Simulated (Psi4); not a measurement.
**CHFNSi (SMILES N#C[SiH]F): UMP2/aug-cc-pVDZ (Cholesky decomposition, density fitting for correlation, cholesky tolerance 0.001, sweep point 6)**

Aim: the vertical ionisation energy of CHFNSi at UMP2/aug-cc-pVDZ (Cholesky decomposition, density fitting for correlation, cholesky tolerance 0.001, sweep point 6), from 2 runs. 

The calculation is run with Psi4 1.11.

2 further runs of the same task are left out: 2 set aside as unsound or not needed.

### 1 The molecule

CHFNSi has 5 atoms, charge 0, and is taken as a doublet. As SMILES, `N#C[SiH]F`. Geometry: relaxed at PBE0-D4/def2-TZVP.

Bond lengths: N1–C2 1.154 Å, C2–Si3 1.837 Å, Si3–F4 1.591 Å, Si3–H5 1.482 Å. Angles: N1–C2–Si3 173.9°, C2–Si3–F4 108.1°, C2–Si3–H5 109.3°, F4–Si3–H5 109.8°.

### 2 A single-point energy at UMP2/aug-cc-pVDZ (Cholesky decomposition, density fitting for correlation, cholesky tolerance 0.001, sweep point 6)

The input, chfnsi.in:

```
memory 1600 MB

molecule {
  0 2
  N      1.347400    -1.164000     1.391300
  C      0.713800    -0.590000     0.616200
  Si    -0.146100     0.297600    -0.743500
  F     -1.590300    -0.347100    -0.917700
  H     -0.274900     1.730000    -0.387600
  symmetry c1
}

set {
  basis aug-cc-pVDZ
  reference uhf
  puream true
  scf_type cd
  num_frozen_docc 8
  cholesky_tolerance 0.001
  maxiter 150
}

energy("mp2")
print_variables()
```

On the command line:

```
$ psi4 -n 1 chfnsi.in chfnsi.out
```

chfnsi.out:

```text
[...]
  Running in c1 symmetry.
[...]
  Nuclear repulsion =  130.764801251187777
[...]
  Multiplicity = 2
[...]
  Nalpha       = 19
  Nbeta        = 18
[...]
    Number of basis functions: 105
[...]
   @UHF iter   1:  -481.15899218364484   -1.12552e+00   4.49779e-03 DIIS/ADIIS
[...]
   @UHF iter  22:  -481.30869639311862   -6.82121e-12   7.23092e-09 DIIS
[...]
   @S^2 Observed:                7.942446335E-01
[...]
    Orbital Energies [Eh]
    ---------------------
    Alpha Occupied:
       1A    -68.900423     2A    -26.336005     3A    -15.621034
       4A    -11.278782     5A     -6.241405     6A     -4.352673
       7A     -4.345652     8A     -4.344089     9A     -1.632842
      10A     -1.254204    11A     -0.847493    12A     -0.736560
      13A     -0.708341    14A     -0.696580    15A     -0.613320
      16A     -0.562156    17A     -0.520378    18A     -0.504179
      19A     -0.393162
    Alpha Virtual:
      20A      0.035100    21A      0.041522    22A      0.050737
      23A      0.055648    24A      0.082568    25A      0.092700
[...]
  @UHF Final Energy:  -481.30869639311862
   => Energetics <=
    Nuclear Repulsion Energy =            130.7648012511877766
    One-Electron Energy =                -924.9772551396916924
    Two-Electron Energy =                 312.9037574953852641
    Total Energy =                       -481.3086963931186233
  UHF NO Occupations:
  HONO-2 :   17  A 1.9949811
  HONO-1 :   18  A 1.9843761
[...]
 Multipole Moments:
 ------------------------------------------------------------------------------------
     Multipole            Electronic (a.u.)      Nuclear  (a.u.)        Total (a.u.)
 ------------------------------------------------------------------------------------
 L = 1.  Multiply by 2.5417464519 to convert [e a0] to [Debye]
 Dipole X            :         -1.4255897            1.2366637           -0.1889260
 Dipole Y            :         -1.0706933            1.9626300            0.8919367
 Dipole Z            :         -1.3378672            0.4841691           -0.8536981
 Magnitude           :                                                    1.2490174
[...]
```

Run time: 5.4 s. Hardware: 1 thread of Intel Xeon Platinum 8488C (Sapphire Rapids), shared host; peak memory 0.34 GiB.

### 3 The singlet cation, same level

The input, job.inp:

```
memory 1600 MB

molecule geom {
  1 1
  N      1.347400    -1.164000     1.391300
  C      0.713800    -0.590000     0.616200
  Si    -0.146100     0.297600    -0.743500
  F     -1.590300    -0.347100    -0.917700
  H     -0.274900     1.730000    -0.387600
  units angstrom
  symmetry c1
}

set basis aug-cc-pVDZ
set puream true
set scf_type cd
set num_frozen_docc 8
set cholesky_tolerance 0.001

result, w = energy('mp2', return_wfn=True)
print_variables()
```

On the command line:

```
$ psi4 job.inp job.out -n 1
```

job.out:

```text
[...]
  Running in c1 symmetry.
[...]
  Nuclear repulsion =  130.764801251187777
[...]
  Multiplicity = 1
[...]
  Nalpha       = 18
  Nbeta        = 18
[...]
    Number of basis functions: 105
[...]
   @RHF iter   1:  -480.81799251768962   -7.84520e-01   4.48330e-03 ADIIS/DIIS
[...]
   @RHF iter  14:  -480.94849158755392   -3.06954e-12   3.92003e-09 DIIS
[...]
    Orbital Energies [Eh]
    ---------------------
    Doubly Occupied:
       1A    -69.237045     2A    -26.591374     3A    -15.854814
       4A    -11.506061     5A     -6.567508     6A     -4.674875
       7A     -4.673058     8A     -4.671741     9A     -1.874353
      10A     -1.463798    11A     -1.084411    12A     -0.972172
      13A     -0.942366    14A     -0.930454    15A     -0.841301
      16A     -0.783415    17A     -0.713131    18A     -0.709909
[...]
  @RHF Final Energy:  -480.94849158755392
   => Energetics <=
    Nuclear Repulsion Energy =            130.7648012511877766
    One-Electron Energy =                -915.2430074784971339
    Two-Electron Energy =                 303.5297146397554116
    Total Energy =                       -480.9484915875539173
[...]
 Multipole Moments:
 ------------------------------------------------------------------------------------
     Multipole            Electronic (a.u.)      Nuclear  (a.u.)        Total (a.u.)
 ------------------------------------------------------------------------------------
 L = 1.  Multiply by 2.5417464519 to convert [e a0] to [Debye]
 Dipole X            :         -0.8297625            1.2366637            0.4069012
 Dipole Y            :         -0.3845729            1.9626300            1.5780571
 Dipole Z            :         -2.2391086            0.4841691           -1.7549395
 Magnitude           :                                                    2.3949208
[...]
```

It took 5.1 s on 1 thread of Intel Xeon Platinum 8488C (Sapphire Rapids), shared host; peak memory 0.34 GiB.

### 4 Results

Level: UMP2/aug-cc-pVDZ (Cholesky decomposition, density fitting for correlation, cholesky tolerance 0.001, sweep point 6), 8 core orbitals frozen.

| quantity | value |
| --- | --- |
| doublet CHFNSi: total energy | -481.87265 Eh |
| doublet CHFNSi: HOMO energy (Hartree–Fock orbitals) (highest over α and β) | -10.70 eV |
| doublet CHFNSi: LUMO energy (Hartree–Fock orbitals) (lowest over α and β) | -0.01 eV |
| doublet CHFNSi: correlation energy (8 core orbitals frozen) | -564.0 mEh |
| doublet CHFNSi: ⟨S²⟩ of the reference determinant | 0.794 |
| singlet cation: total energy | -481.52111 Eh |
| singlet cation: HOMO energy (Hartree–Fock orbitals) | -19.32 eV |
| singlet cation: LUMO energy (Hartree–Fock orbitals) | -8.85 eV |
| singlet cation: HOMO–LUMO gap (Hartree–Fock orbitals) | 10.47 eV |
| singlet cation: correlation energy (8 core orbitals frozen) | -572.6 mEh |
| vertical ionisation energy (to the singlet cation) | 9.566 eV |

**Reading.** The vertical ionisation energy comes to 9.57 eV (221 kcal/mol). Only the singlet of the ionised species was computed; a triplet could lie lower.
